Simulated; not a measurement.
# Pa: energy over volume and cell shape, part 2 of 3

A grid of calculations on Pa (I4/mmm, No. 139; 1 atom in the cell), to see where the energy is lowest and how it rises around there.

DFT PBE, scalar-relativistic, plane waves, PAW.

## 4. Relaxation repeated from the new cell

Contents of input.yaml:

```yaml
crystal:
  lattice:
    - [-1.9673239784, 1.9673239784, 1.5962774542]
    - [1.9673239784, -1.9673239784, 1.5962774542]
    - [1.9673239784, 1.9673239784, -1.5962774542]
  atoms:
    - { symbol: Pa, position: [0.0, 0.0, 0.0] }
basis:
  ecutwfc: 420
kpoints:
  mp_grid: { grid: [16, 16, 16] }
hamiltonian:
  xc: pbe
scf:
  occupations: { method: gaussian, width: 0.1 }
output:
  forces: true
  stress: true
  eigenvalues: true
  write_density: true
  write_potential: true
  elf: true
  volumetric_format: npy
relax:
  adjacent_minimum: "off"
  f_tol: 0.005
  max_steps: 80
  cell: { stress_tol: 0.05 }
```

The run is started by

```
$ dft run input.yaml --threads 2 --pin off --max-ram 5120MiB --backend cpu --events-out ev --progress --plain --runs-dir out
```

Standard output:

```text
Warning: RAYON_NUM_THREADS=2 ignored (pool sized by the plan → 2); use --threads N
band count auto-derived: 16 (N_el = 13.0; filled up to band 7; 11 by the electrons, moments and atoms)
Engine: dft, x86_64-unknown-linux-gnu
Pseudopotentials: kind: paw
Pseudopotential: Pa, paw, valence charge 13, recommended cutoff 420 eV (normal), Pa.paw
Functional definition: PBE
  parameter kappa = 0.804
  parameter beta = 0.06672455060314922
  exchange = pbe_x(kappa = kappa, mu = beta*pi^2/3)
  correlation = pbe_c(beta = beta)
Crystal: 1 atoms, lattice volume = 24.713 Å³
Basis set: ecut = 420 eV, 513 PW (Γ), exchange–correlation on 48×48×48 points (8 copies of the dense FFT grid, shifted against one another)
Bands: 16, of which v1, the nominal top of the filled ones, is band 7 counted from 1 (6 counted from 0)
Symmetry: 16 space group operations
Space group: I4/mmm (ITA 139), of the structure as read, at distance tolerance 2.9e-5 Å
k-points: 349 of 4096
Non-local potential: Pa, projectors of the file, l = 0: 3, l = 1: 2, l = 2: 2, l = 3: 3
PAW form: soft (Blöchl's): semilocal exchange-correlation on the pseudo side does not see the compensation charge
PAW one-centre angular grid: Pa, 590 points (default); XC on 64 Gauss nodes
Initial density: superposition of atomic densities (neutral atoms: chi_scale 0, normalization atom), corrected by the library's trained network
Initial wavefunctions: pseudopotential atomic-orbital guess
Functional: x = pbe(κ = 0.804, μ = 0.2195149727645171), c = pbe(β = 0.06672455060314922)
SCF iter   1: F=—  HF=-13647.811745 eV  |F-HF|=—  |Δ(HF+E_count)|=         —  Δρ=1.12e-2  dr2=1.10e-2  ethr=1.77e-3  ⟨swp⟩=5.7  Hψ=32119  notcnv=0
preconditioner: auto → none  [metal: Δε(μ)=0.009 eV  Ē_g=13.505 eV  σ=0.100 eV  W_gap=0.05  n_scr=4 (ndim 8)  ℏωp=24.8 eV  f_vac=0.000  D(μ)=2.38/eV (n_scr^D=34)  sad-step TF]
SCF iter   2: F=—  HF=-13647.815578 eV  |F-HF|=—  |Δ(HF+E_count)|=   3.83e-3  Δρ=6.73e-3  dr2=4.55e-3  ethr=8.46e-5  ⟨swp⟩=1.0  Hψ=8376  notcnv=0
SCF iter   3: F=—  HF=-13647.817213 eV  |F-HF|=—  |Δ(HF+E_count)|=   1.64e-3  Δρ=4.89e-4  dr2=6.21e-5  ethr=3.50e-5  ⟨swp⟩=2.0  Hψ=6264  notcnv=0
SCF iter   4: F=—  HF=-13647.817201 eV  |F-HF|=—  |Δ(HF+E_count)|=   1.21e-5  Δρ=1.78e-4  dr2=7.14e-6  ethr=4.78e-7  ⟨swp⟩=2.6  Hψ=7005  notcnv=0
iter 5 did not close the SCF: its close was put off for the readings that it lacked (scf_convergence_deferred on its scf_iter line)
SCF iter   5: F=-13647.817199 eV  HF=-13647.817199 eV  |F-HF|=2.02e-10  |Δ(HF+E_count)|=   2.50e-6  Δρ=2.19e-5  dr2=4.86e-8  ethr=5.49e-8  ⟨swp⟩=2.3  Hψ=6986  notcnv=0
SCF iter   6: F=-13647.817199 eV  HF=-13647.817199 eV  |F-HF|=3.82e-11  |Δ(HF+E_count)|=   1.43e-8  Δρ=1.75e-6  dr2=4.75e-10  ethr=3.74e-10  ⟨swp⟩=9.3  Hψ=29402  notcnv=0
SCF 1 converged in 6 iterations: F = -13647.817199 eV  dr2 = 4.75e-10
relax step   1: F+E_penalty+E_count = -13647.81719876 eV  Δ(F+E_penalty+E_count) = +0.000e0 eV  max|allowed force component| = 0.000e0 eV/Å  Δτ_max = 0.0000 Å  P = -0.014 GPa  Ω = 24.713 Å³  (6 SCF iters, dr2 threshold 1.00e-7 eV, accepted)
Initial density: handed on by an earlier stage of this run
Initial wavefunctions: pseudopotential atomic-orbital guess (no wavefunctions were taken with the density)
iter 1 solved again at ethr=1.60e-8 eV; its pass at ethr=3.10e-3 eV (dr2=2.09e-6 eV) is discarded
SCF iter   1: F=—  HF=-13647.817199 eV  |F-HF|=—  |Δ(HF+E_count)|=         —  Δρ=1.82e-6  dr2=5.51e-10  ethr=1.60e-8  ⟨swp⟩=3.4  Hψ=45729  notcnv=0
preconditioner: auto → none  [metal: Δε(μ)=0.003 eV  Ē_g=13.486 eV  σ=0.100 eV  W_gap=0.02  n_scr=4 (ndim 8)  ℏωp=24.8 eV  f_vac=0.000  D(μ)=2.42/eV (n_scr^D=34)]
SCF iter   2: F=—  HF=-13647.817199 eV  |F-HF|=—  |Δ(HF+E_count)|=   1.01e-7  Δρ=7.80e-7  dr2=7.48e-11  ethr=4.24e-12  ⟨swp⟩=2.8  Hψ=8676  notcnv=0
iter 3 did not close the SCF: its close was put off for the readings that it lacked (scf_convergence_deferred on its scf_iter line)
SCF iter   3: F=-13647.817199 eV  HF=-13647.817199 eV  |F-HF|=3.64e-12  |Δ(HF+E_count)|=  5.28e-11  Δρ=1.07e-7  dr2=1.25e-12  ethr=1.00e-12  ⟨swp⟩=1.1  Hψ=5769  notcnv=0
iter 4 did not close the SCF: its close was put off for the readings that it lacked (scf_convergence_deferred on its scf_iter line)
SCF iter   4: F=-13647.817199 eV  HF=-13647.817199 eV  |F-HF|=5.46e-12  |Δ(HF+E_count)|=  3.64e-12  Δρ=2.18e-8  dr2=6.49e-14  ethr=1.00e-12  ⟨swp⟩=1.0  Hψ=5584  notcnv=0
iter 5 did not close the SCF: its close was put off for the readings that it lacked (scf_convergence_deferred on its scf_iter line)
SCF iter   5: F=-13647.817199 eV  HF=-13647.817199 eV  |F-HF|=5.46e-12  |Δ(HF+E_count)|=  5.46e-12  Δρ=5.61e-9  dr2=3.32e-15  ethr=1.00e-12  ⟨swp⟩=1.0  Hψ=5584  notcnv=0
iter 6 did not close the SCF: its close was put off for the readings that it lacked (scf_convergence_deferred on its scf_iter line)
SCF iter   6: F=-13647.817199 eV  HF=-13647.817199 eV  |F-HF|=0.00e0  |Δ(HF+E_count)|=  1.82e-12  Δρ=1.47e-9  dr2=2.78e-16  ethr=1.00e-12  ⟨swp⟩=1.0  Hψ=5584  notcnv=0
SCF iter   7: F=-13647.817199 eV  HF=-13647.817199 eV  |F-HF|=0.00e0  |Δ(HF+E_count)|=  7.28e-12  Δρ=5.36e-10  dr2=5.41e-17  ethr=1.00e-12  ⟨swp⟩=2.0  Hψ=14594  notcnv=0
SCF 2 converged in 7 iterations: F = -13647.817199 eV  dr2 = 5.41e-17
relax step   2: F+E_penalty+E_count = -13647.81719876 eV  Δ(F+E_penalty+E_count) = -1.983e-10 eV  max|allowed force component| = 0.000e0 eV/Å  Δτ_max = 0.0000 Å  P = -0.014 GPa  Ω = 24.713 Å³  stress off target by 1.70e-2 GPa  SCF on the basis re-selected at this cell (its energy is not comparable with the rows above)  (7 SCF iters)
basis re-selected at this cell: Δ(F+E_penalty+E_count) = -1.983e-10 eV, ΔP = -0.000 GPa vs the last step (what re-selecting the basis moved, of the pressure what is left beyond the Pulay correction that the steps carried, after the strain that the cell walked since its last selection, with what the two solves' SCF thresholds leave and, on support functions, any second-order correction that the steps lacked; it is no measure of the basis error at this ecutwfc). This SCF's stress stands 1.70e-2 GPa from its target on what of the cell is left free (relax.cell.stress_tol is 5.00e-2 GPa) and its largest allowed force component is 0.00e0 eV/Å (relax.f_tol is 5.00e-3 eV/Å): within both
SCF converged after 7 iterations
Free energy (F): -13647.817199 eV
Harris-Foulkes:  -13647.817199 eV  (|F-HF|=0.00e0)
Internal energy: -13647.805076 eV  (E = F + TS)
E sigma→0 (E₀):  -13647.811138 eV
Entropy (-TS):   -0.012122 eV (-12.122 meV/atom)
Fermi energy:    20.275899 eV
--- Per-component energies (eV) ---
  E_band       = 64.885472
  E_kinetic    = 251.954879
  E_local      = -281.170724  (includes V_loc(G=0)·N_el)
  E_nonlocal   = 190.139712
  E_hartree    = 92.544381
  E_xc         = -236.614975
  E_vxc        = -180.557327  (∫ρ·V_xc dr)
  E_paw        = -12460.302759  (= ΣΔE_a)
  E_vpaw       = -100.569834  (= ΣTr[D̂ρ^β])
  E_aug_tail   = 0.000003  (compensation charges beyond the density's cutoff)
  E_ewald      = -1204.355594
  E_smearing   = -0.012122  (= −TS)
  E_closure    = 0.000000  (closes the sum)
  Σ components = -13647.817199   (vs F -13647.817199, Δ=0.00e0)
--- Forces (eV/Å), atoms counted from 1 ---
  atom   1  Pa    -0.00000000     0.00000000    -0.00000000
  max |Σ_I F_I| component: 6.16e-33 eV/Å
--- Stress (GPa, compression-positive) ---
       -0.017007       0.000000       0.000000
        0.000000      -0.017007      -0.000000
        0.000000      -0.000000      -0.008026
  P = ⅓ Tr σ = -0.0140 GPa (-0.140 kbar)
--- Band table (eV; the first three rows and the last of 349) ---
  k-point 0: bands = ["-21.6252", "3.7338", "3.7338", "4.2764", "15.6821", "19.8902", "19.8902", "20.0140", "20.9301", "22.1251", "22.1251", "22.8706", "23.1444", "23.1740", "23.6651", "23.6651"]
  k-point 1: bands = ["-21.6100", "3.5370", "3.7436", "4.2431", "15.9124", "19.7042", "19.8836", "20.2611", "20.9451", "22.1151", "22.1210", "22.7655", "22.9065", "23.1546", "23.6165", "24.2373"]
  k-point 2: bands = ["-21.5664", "3.0151", "3.7717", "4.1494", "16.4773", "19.5863", "19.8652", "20.5882", "20.9901", "22.1159", "22.1471", "22.3345", "22.9841", "23.1531", "23.4787", "25.1806"]
  k-point 348: bands = ["-20.8422", "0.8626", "0.8626", "2.6055", "16.2069", "16.9599", "20.8201", "21.4051", "21.4051", "21.7383", "22.5206", "22.5206", "22.7047", "30.4570", "30.4570", "31.3839"]
--- Relaxed structure (1 steps of the walk, 1 accepted, 1 SCFs on fresh bases) ---
  F+E_penalty+E_count = -13647.81719876 eV   max|allowed force component| = 0.000e0 eV/Å   (the final SCF, on the basis selected at the relaxed cell)
  cell:  # Å, volume = 24.7127 Å³
    - [-1.9673239784, 1.9673239784, 1.5962774542]
    - [1.9673239784, -1.9673239784, 1.5962774542]
    - [1.9673239784, 1.9673239784, -1.5962774542]
  atoms:
    - { symbol: Pa, position: [0.0, 0.0, 0.0] }
```

Wall time 17 s (2 threads of Intel Xeon Platinum 8488C (Sapphire Rapids), shared host); peak memory 0.49 GiB.

Relaxation path:

```
step  energy from step 1 (eV/cell)  largest force component (eV/Å)  pressure (GPa)  volume (Å³)
   1                        0.0000                          0.0000           -0.01        24.71
   2                        0.0000                          0.0000           -0.01        24.71
```

Step 1 is the start. Step 2 repeats the geometry before it on a plane-wave basis chosen anew for that cell, so its energy need not be comparable with the rows above.

Lengths and angles in the start's conventional setting:

|  | before | after | change |
| --- | --- | --- | --- |
| a (Å) | 3.935 | 3.935 | 0.0 % |
| b (Å) | 3.935 | 3.935 | 0.0 % |
| c (Å) | 3.193 | 3.193 | 0.0 % |
| volume (Å³/atom) | 24.71 | 24.71 | 0.0 % |
| shortest distance (Å) | 3.193 | 3.193 | 0.0 % |
| space group (0.01 Å) | I4/mmm | I4/mmm | same |

Forces and stress were held to the start's 16 operations: a distortion of lower symmetry was not tested.

Axes a, b and c in the maps are those of this run's conventional cell (a, b, c = 3.935, 3.935, 3.193 Å).

Density in a lattice plane of the grid's cell (edges 3.93 and 3.19 Å, at 0.000 of the third edge), which holds Pa.

Values in e/Å³, 10 rows by 12 columns:
```
2.00 1.96 1.63 0.79 0.31 0.18 0.15 0.18 0.31 0.79 1.63 1.96
1.78 1.70 1.19 0.52 0.24 0.17 0.15 0.17 0.25 0.52 1.19 1.70
1.00 0.90 0.60 0.32 0.20 0.16 0.15 0.16 0.20 0.32 0.60 0.90
0.41 0.38 0.31 0.23 0.19 0.16 0.15 0.16 0.19 0.23 0.31 0.38
0.26 0.26 0.24 0.21 0.18 0.16 0.16 0.16 0.18 0.21 0.24 0.26
0.41 0.38 0.31 0.23 0.19 0.16 0.15 0.16 0.19 0.23 0.31 0.38
1.00 0.90 0.60 0.32 0.20 0.16 0.15 0.16 0.20 0.32 0.60 0.90
1.78 1.70 1.19 0.52 0.25 0.17 0.15 0.17 0.24 0.52 1.19 1.70
2.00 1.96 1.63 0.79 0.31 0.18 0.15 0.18 0.31 0.79 1.63 1.96
2.19 2.00 1.77 0.93 0.35 0.18 0.16 0.18 0.35 0.93 1.77 2.00
```
Columns run along the first of these edges and rows up along the second, over one cell in 12 and 10 even steps from the bottom left corner. Atoms in the plane (fractional): Pa at (0.00, 0.00).

ELF in the same plane.

Values, 10 rows by 12 columns:
```
0.10 0.36 0.67 0.57 0.26 0.26 0.35 0.26 0.26 0.57 0.67 0.36
0.53 0.69 0.70 0.43 0.23 0.27 0.34 0.27 0.23 0.43 0.70 0.69
0.54 0.58 0.51 0.32 0.28 0.31 0.34 0.31 0.28 0.32 0.51 0.59
0.25 0.28 0.33 0.38 0.39 0.37 0.35 0.37 0.39 0.38 0.33 0.28
0.15 0.20 0.33 0.45 0.46 0.39 0.35 0.39 0.46 0.45 0.33 0.20
0.25 0.28 0.33 0.38 0.39 0.37 0.35 0.37 0.39 0.38 0.33 0.28
0.54 0.59 0.51 0.32 0.28 0.31 0.34 0.31 0.28 0.32 0.51 0.58
0.53 0.69 0.70 0.43 0.23 0.27 0.34 0.27 0.23 0.43 0.70 0.69
0.10 0.36 0.67 0.57 0.26 0.26 0.35 0.26 0.26 0.57 0.67 0.36
0.02 0.12 0.62 0.64 0.30 0.26 0.35 0.26 0.30 0.64 0.62 0.12
```
Columns run along the first of these edges and rows up along the second, over one cell in 12 and 10 even steps from the bottom left corner. Atoms in the plane (fractional): Pa at (0.00, 0.00).

Both are smooth fields of the valence electrons: close to the nuclei they are not physical.

Maxima of ELF outside the ion cores: 0.47 between the atoms, 2.0 Å from Pa.

## 5. Reference cell

Contents of input.yaml:

```yaml
crystal:
  lattice:
    - [-1.9673239784, 1.9673239784, 1.5962774542]
    - [1.9673239784, -1.9673239784, 1.5962774542]
    - [1.9673239784, 1.9673239784, -1.5962774542]
  atoms:
    - { symbol: Pa, position: [0.0, 0.0, 0.0] }
basis:
  ecutwfc: 420
kpoints:
  mp_grid: { grid: [20, 20, 20] }
hamiltonian:
  xc: pbe
scf:
  occupations: { method: gaussian, width: 0.15 }
output:
  forces: true
  stress: true
  eigenvalues: true
```

The run is started by

```
$ dft run input.yaml --threads 2 --pin off --max-ram 5120MiB --backend cpu --events-out ev --progress --plain --runs-dir out
```

Standard output, cut to the lines that bear on the results:

```text
[...]
SCF converged after 6 iterations
Free energy (F): -13647.824637 eV
[...]
E sigma→0 (E₀):  -13647.810808 eV
Entropy (-TS):   -0.027657 eV (-27.657 meV/atom)
Fermi energy:    20.270763 eV
[...]
--- Forces (eV/Å), atoms counted from 1 ---
  atom   1  Pa     0.00000000     0.00000000     0.00000000
[...]
--- Stress (GPa, compression-positive) ---
        0.125247       0.000000       0.000000
        0.000000       0.125247      -0.000000
        0.000000      -0.000000       0.183684
  P = ⅓ Tr σ = 0.1447 GPa (1.447 kbar)
--- Band table (eV; the first three rows and the last of 641) ---
  k-point 0: bands = ["-21.6227", "3.7355", "3.7355", "4.2782", "15.6821", "19.8921", "19.8921", "20.0142", "20.9326", "22.1284", "22.1284", "22.8714", "23.1482", "23.1776", "23.6655", "23.6655"]
[...]
```

Wall time 11 s (2 threads of Intel Xeon Platinum 8488C (Sapphire Rapids), shared host); peak memory 0.57 GiB.

## 6. Setting up the map

The energy is mapped over volume and the cell's shape.

First coordinate, volume per atom: 7 values from 23.88 to 28.87 Å³. Second coordinate, c/a of the conventional cell: 7 values from 0.749 to 0.879.

Nothing else is relaxed (symmetry fixes all fractional coordinates). Energies count from the relaxed crystal. Points are written as (first, second).

Below, 8 of the grid's runs; all are launched alike.

## 7. Grid point (28.87 Å³, 0.749)

Contents of input.yaml:

```yaml
crystal:
  lattice:
    - [-2.1280539776, 2.1280539776, 1.5936996238]
    - [2.1280539776, -2.1280539776, 1.5936996238]
    - [2.1280539776, 2.1280539776, -1.5936996238]
  atoms:
    - { symbol: Pa, position: [0.0, 0.0, 0.0] }
basis:
  ecutwfc: 420
kpoints:
  mp_grid: { grid: [20, 20, 20] }
hamiltonian:
  xc: pbe
scf:
  occupations: { method: gaussian, width: 0.15 }
output:
  forces: true
  stress: true
  eigenvalues: true
```

The run is started by

```
$ dft run input.yaml --threads 2 --pin off --max-ram 5120MiB --backend cpu --events-out ev --progress --plain --runs-dir out
```

Standard output, cut to the lines that bear on the results:

```text
Warning: RAYON_NUM_THREADS=2 ignored (pool sized by the plan → 2); use --threads N
band count auto-derived: 16 (N_el = 13.0; filled up to band 7; 11 by the electrons, moments and atoms)
[...]
Pseudopotentials: kind: paw
Pseudopotential: Pa, paw, valence charge 13, recommended cutoff 420 eV (normal), Pa.paw
Functional definition: PBE
[...]
Crystal: 1 atoms, lattice volume = 28.869 Å³
[...]
  atom   1  Pa    -0.00000000     0.00000000    -0.00000000
[...]
--- Stress (GPa, compression-positive) ---
      -13.286503       0.000000       0.000000
        0.000000     -13.286503      -0.000000
        0.000000       0.000000      -3.663001
  P = ⅓ Tr σ = -10.0787 GPa (-100.787 kbar)
--- Band table (eV; the first three rows and the last of 641) ---
  k-point 0: bands = ["-24.8850", "-0.2036", "-0.2036", "0.5734", "12.4530", "16.5371", "16.8819", "16.8819", "17.9562", "18.4109", "18.4109", "18.6296", "19.3070", "19.5088", "21.0116", "21.0116"]
[...]
```

Run time: 11 s. Hardware: 2 threads of Intel Xeon Platinum 8488C (Sapphire Rapids), shared host; peak memory 0.59 GiB.

On the map this point reads 200 meV/atom.

## 8. Point (27.21 Å³, 0.769)

Contents of input.yaml:

```yaml
crystal:
  lattice:
    - [-2.0678632211, 2.0678632211, 1.5906003897]
    - [2.0678632211, -2.0678632211, 1.5906003897]
    - [2.0678632211, 2.0678632211, -1.5906003897]
  atoms:
    - { symbol: Pa, position: [0.0, 0.0, 0.0] }
basis:
  ecutwfc: 420
kpoints:
  mp_grid: { grid: [20, 20, 20] }
hamiltonian:
  xc: pbe
scf:
  occupations: { method: gaussian, width: 0.15 }
output:
  forces: true
  stress: true
  eigenvalues: true
  write_density: true
  write_potential: true
  elf: true
  volumetric_format: npy
```

The run is started by

```
$ dft run input.yaml --threads 2 --pin off --max-ram 5120MiB --backend cpu --events-out ev --progress --plain --runs-dir out
```

Standard output, cut to the lines that bear on the results:

```text
Warning: RAYON_NUM_THREADS=2 ignored (pool sized by the plan → 2); use --threads N
band count auto-derived: 16 (N_el = 13.0; filled up to band 7; 11 by the electrons, moments and atoms)
[...]
Pseudopotentials: kind: paw
Pseudopotential: Pa, paw, valence charge 13, recommended cutoff 420 eV (normal), Pa.paw
Functional definition: PBE
[...]
Crystal: 1 atoms, lattice volume = 27.206 Å³
[...]
  atom   1  Pa    -0.00000000     0.00000000     0.00000000
[...]
--- Stress (GPa, compression-positive) ---
       -9.584938       0.000000       0.000000
        0.000000      -9.584938       0.000000
        0.000000       0.000000      -2.015454
  P = ⅓ Tr σ = -7.0618 GPa (-70.618 kbar)
--- Band table (eV; the first three rows and the last of 641) ---
  k-point 0: bands = ["-23.6794", "1.2235", "1.2235", "1.9322", "13.6076", "17.7636", "17.9884", "17.9884", "19.0794", "19.7540", "19.7540", "20.1243", "20.7100", "20.8453", "22.0267", "22.0267"]
[...]
```

Run time: 14 s. Hardware: 2 threads of Intel Xeon Platinum 8488C (Sapphire Rapids), shared host; peak memory 0.58 GiB.

Axes a, b and c in the maps are those of this run's conventional cell (a, b, c = 4.136, 4.136, 3.181 Å).

Density in a lattice plane of the grid's cell (edges 4.14 and 3.18 Å, at 0.000 of the third edge), which holds Pa.

Ten even steps from ' ' (0.13 e/Å³) to '@' (2.18 e/Å³):
```
@@@@%%%%##++--..                  ..--++##%%%%@@
%%%%%%%%**==::..                  ..::==**%%%%%%
%%%%%%##++--..                      ..--++##%%%%
****++==--::..                      ..::--==++**
------::....                          ....::----
........                                  ......
                                                
                                                
                                                
........                                  ......
------::....                          ....::----
****++==--::..                      ..::--==++**
%%%%%%##++--..                      ..--++##%%%%
%%%%%%%%**==::..                  ..::==**%%%%%%
@@@@%%%%##++--..                  ..--++##%%%%@@
@@@@@@%%##++--..                  ..--++##%%@@@@
```
Columns run along the first of these edges and rows up along the second, over one cell in 24 and 16 even steps from the bottom left corner. Atoms in the plane (fractional): Pa at (0.00, 0.00).

ELF in the same plane.

Values, 10 rows by 12 columns:
```
0.10 0.38 0.69 0.51 0.22 0.26 0.37 0.26 0.22 0.51 0.69 0.38
0.53 0.71 0.69 0.39 0.20 0.27 0.35 0.27 0.21 0.38 0.69 0.71
0.54 0.60 0.50 0.31 0.27 0.33 0.35 0.33 0.27 0.31 0.50 0.60
0.24 0.28 0.33 0.37 0.40 0.38 0.37 0.38 0.40 0.37 0.33 0.28
0.14 0.19 0.33 0.45 0.47 0.41 0.37 0.41 0.47 0.45 0.33 0.19
0.24 0.28 0.33 0.37 0.40 0.38 0.37 0.38 0.40 0.37 0.33 0.28
0.54 0.60 0.50 0.31 0.27 0.33 0.35 0.33 0.27 0.31 0.50 0.60
0.53 0.71 0.69 0.38 0.21 0.27 0.35 0.27 0.20 0.39 0.69 0.71
0.10 0.38 0.69 0.51 0.22 0.26 0.37 0.26 0.22 0.51 0.69 0.38
0.03 0.14 0.66 0.59 0.24 0.26 0.37 0.26 0.24 0.59 0.66 0.14
```
Columns run along the first of these edges and rows up along the second, over one cell in 12 and 10 even steps from the bottom left corner. Atoms in the plane (fractional): Pa at (0.00, 0.00).

Both are smooth fields of the valence electrons: close to the nuclei they are not physical.

Maxima of ELF outside the ion cores: 0.48 between the atoms, 2.1 Å from Pa.

That is 83 meV/atom from the zero.

(Part 2 of 3 ends here.)
